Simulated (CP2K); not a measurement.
**C3H6FNSi (SMILES CC[Si]1(F)C=N1) at IPEA1-xTB**

What is the energy difference between two shapes of C3H6FNSi at IPEA1-xTB? 

Program for the calculation: CP2K 2026.2.

3 further runs of the same task are left out: 3 that didn't finish.

### Step 1. The structure to begin with

C3H6FNSi has 12 atoms, charge 0, and is taken as a singlet. SMILES: `CC[Si]1(F)C=N1`. The shape comes from a force field and isn't a relaxed structure. This is one conformer, not always the lowest.

Bond lengths: C1–C2 1.509 Å, C2–Si3 1.865 Å, Si3–F4 1.581 Å, Si3–C5 1.707 Å, Si3–N6 1.852 Å, C5–N6 1.278 Å, C1–H7 1.145 Å, C1–H8 1.083 Å, C1–H9 1.075 Å, C2–H10 1.119 Å, C2–H11 1.090 Å, C5–H12 1.072 Å. Some angles: C1–C2–Si3 118.2°, C2–Si3–F4 107.7°, C2–Si3–C5 124.3°, C2–Si3–N6 100.9°, F4–Si3–C5 119.7°, F4–Si3–N6 105.0°, C5–Si3–N6 41.8°, Si3–C5–N6 75.2°, Si3–N6–C5 63.0°, C1–C2–H10 108.0°.

### Step 2. The energy at IPEA1-xTB

File gas.inp:

```
&GLOBAL
  PROJECT gas
  RUN_TYPE ENERGY
  PRINT_LEVEL MEDIUM
&END GLOBAL
&FORCE_EVAL
  METHOD Quickstep
  &DFT
    &QS
      METHOD XTB
      EPS_DEFAULT 1.0E-10
      &XTB
        GFN_TYPE TBLITE
        &TBLITE
          METHOD IPEA1
        &END TBLITE
        CHECK_ATOMIC_CHARGES F
      &END XTB
    &END QS
    &POISSON
      PERIODIC NONE
      POISSON_SOLVER ANALYTIC
    &END POISSON
    &SCF
      SCF_GUESS ATOMIC
      EPS_SCF 1.0E-07
      MAX_SCF 150
      ADDED_MOS 8
      &DIAGONALIZATION
        ALGORITHM STANDARD
      &END DIAGONALIZATION
      &MIXING
        METHOD DIRECT_P_MIXING
        ALPHA 0.4
      &END MIXING
      &SMEAR ON
        METHOD FERMI_DIRAC
        ELECTRONIC_TEMPERATURE [K] 300
      &END SMEAR
    &END SCF
    &PRINT
      &MOMENTS
        PERIODIC F
        REFERENCE COM
        MAX_MOMENT 1
      &END MOMENTS
      &MO ON
        ENERGIES T
        OCCUPATION_NUMBERS T
        NDIGITS 6
        &EACH
          QS_SCF 0
        &END EACH
        ADD_LAST NUMERIC
      &END MO
      &HIRSHFELD OFF
      &END HIRSHFELD
    &END PRINT
  &END DFT
  &SUBSYS
    &CELL
      ABC 15.1 13.1 13.9
      PERIODIC NONE
    &END CELL
    &COORD
      UNIT bohr
      C      2.2773090     0.0483770    -2.1304772
      C      1.4545222    -1.1712523     0.3116158
      Si    -1.9424495    -0.9452410     1.2258653
      F     -2.3508193    -2.6614903     3.6379118
      C     -3.7666021     1.6812893     0.8074800
      N     -2.0909820     2.3426935     2.4152590
      H      1.8783878     2.1748858    -2.0630140
      H      4.2738046    -0.1073364    -2.5486736
      H      1.1323239    -0.6060352    -3.6749504
      H      2.6560101    -0.3930630     1.8689391
      H      1.9554886    -3.1664251     0.1944528
      H     -5.3312953     2.6994738     0.0196532
    &END COORD
    &TOPOLOGY
      &CENTER_COORDINATES
      &END CENTER_COORDINATES
    &END TOPOLOGY
  &END SUBSYS
&END FORCE_EVAL
```

The run is started by

```sh
$ OMP_NUM_THREADS=1 cp2k.psmp -i gas.inp -o gas.out
```

What it wrote:

```text
CP2K| version string:                                       CP2K version 2026.2
[...]
 GLOBAL| Method name                                                        CP2K
[...]
 GLOBAL| Run type                                                         ENERGY
[...]
                             - Atoms:                                         12
[...]
                             - Spherical basis functions:                     46
[...]
 Number of electrons:                                                         34
[...]
  *** SCF run converged in    21 steps ***
[...]
  Fermi energy:                                                -0.30378041756134
[...]
 TB_DIPOLE| Moment [Debye]          0.00170250      -0.59236030      -2.26216229
 TB_DIPOLE| Derivative [a.u.]       0.00000000       0.00000000       0.00000000
[...]
 ENERGY| Total FORCE_EVAL ( QS ) energy [hartree]            -21.706085257391987
[...]
```

It took 0.44 s on 1 thread of Arm Neoverse N1, shared host; peak memory 0.14 GiB.

### Step 3. The distorted shape at the same level

File job.inp:

```
&FORCE_EVAL
  METHOD QS
  &DFT
    &QS
      METHOD XTB
      EPS_DEFAULT 1.0E-10
      &XTB
        GFN_TYPE TBLITE
        &TBLITE
          METHOD IPEA1
        &END TBLITE
        CHECK_ATOMIC_CHARGES F
      &END XTB
    &END QS
    &POISSON
      PERIODIC NONE
      POISSON_SOLVER ANALYTIC
    &END POISSON
    &SCF
      SCF_GUESS ATOMIC
      EPS_SCF 1.0E-07
      MAX_SCF 150
      ADDED_MOS 8
      &DIAGONALIZATION
        ALGORITHM STANDARD
      &END DIAGONALIZATION
      &MIXING
        METHOD DIRECT_P_MIXING
        ALPHA 0.4
      &END MIXING
      &SMEAR ON
        METHOD FERMI_DIRAC
        ELECTRONIC_TEMPERATURE [K] 300
      &END SMEAR
    &END SCF
    &PRINT
      &MOMENTS
        PERIODIC F
        REFERENCE COM
        MAX_MOMENT 1
      &END MOMENTS
      &MO ON
        ENERGIES T
        OCCUPATION_NUMBERS T
        NDIGITS 6
        &EACH
          QS_SCF 0
        &END EACH
        ADD_LAST NUMERIC
      &END MO
      &HIRSHFELD OFF
      &END HIRSHFELD
    &END PRINT
  &END DFT
  &SUBSYS
    &CELL
      ABC 15.1 13.1 13.8
      PERIODIC NONE
    &END CELL
    &COORD
      UNIT bohr
      C      2.3051900     0.0144866    -2.1605636
      C      1.4476701    -1.1938987     0.2830583
      Si    -1.9883150    -0.9370075     1.2667609
      F     -2.3851122    -2.6087140     3.6275466
      C     -3.8263590     1.7119993     0.8385924
      N     -2.0685604     2.3388233     2.3672977
      H      1.8685574     2.1547149    -2.0046064
      H      4.2905022    -0.1033510    -2.5916536
      H      1.1766644    -0.6100962    -3.6130845
      H      2.6020017    -0.4547588     1.7665576
      H      1.9535875    -3.1353731     0.1455675
      H     -5.3284532     2.6964332     0.0085321
    &END COORD
    &TOPOLOGY
      &CENTER_COORDINATES
      &END CENTER_COORDINATES
    &END TOPOLOGY
  &END SUBSYS
&END FORCE_EVAL

&GLOBAL
  PROJECT_NAME job
  RUN_TYPE ENERGY
  PRINT_LEVEL MEDIUM
&END GLOBAL
```

The run is started by

```sh
$ OMP_NUM_THREADS=1 cp2k.psmp -i job.inp -o job.out
```

What it wrote:

```text
CP2K| version string:                                       CP2K version 2026.2
[...]
 GLOBAL| Method name                                                        CP2K
[...]
 GLOBAL| Run type                                                         ENERGY
[...]
                             - Atoms:                                         12
[...]
                             - Spherical basis functions:                     46
[...]
 Number of electrons:                                                         34
[...]
  *** SCF run converged in    19 steps ***
[...]
  Fermi energy:                                                -0.30483782004926
[...]
 TB_DIPOLE| Moment [Debye]         -0.16005850      -0.61524773      -2.10684846
 TB_DIPOLE| Derivative [a.u.]       0.00000000       0.00000000       0.00000000
[...]
 ENERGY| Total FORCE_EVAL ( QS ) energy [hartree]            -21.701793106356650
[...]
```

Run time: 0.46 s. Hardware: 1 thread of Arm Neoverse N1, shared host; peak memory 0.14 GiB.

### Step 4. Results

At IPEA1-xTB:

| quantity | value |
| --- | --- |
| first shape: total energy | -21.70609 Eh |
| first shape: dipole moment (from atomic charges alone) | 2.34 D |
| first shape: HOMO energy | -10.47 eV |
| first shape: LUMO energy | -7.39 eV |
| first shape: HOMO–LUMO gap | 3.08 eV |
| distorted shape: total energy | -21.70179 Eh |
| distorted shape: dipole moment (from atomic charges alone) | 2.20 D |
| distorted shape: HOMO energy | -10.42 eV |
| distorted shape: LUMO energy | -7.42 eV |
| distorted shape: HOMO–LUMO gap | 3.00 eV |
| energy change with the atoms displaced | 0.117 eV |

In words: With the atoms displaced the energy rises by 0.12 eV (11.3 kJ/mol). The first shape isn't relaxed at this level, so the change isn't measured from a minimum. The dipole (first shape) comes from point charges on the atoms alone, without atomic dipoles, so it is partial. The dipole (distorted shape) comes from point charges on the atoms alone, without atomic dipoles, so it is partial.
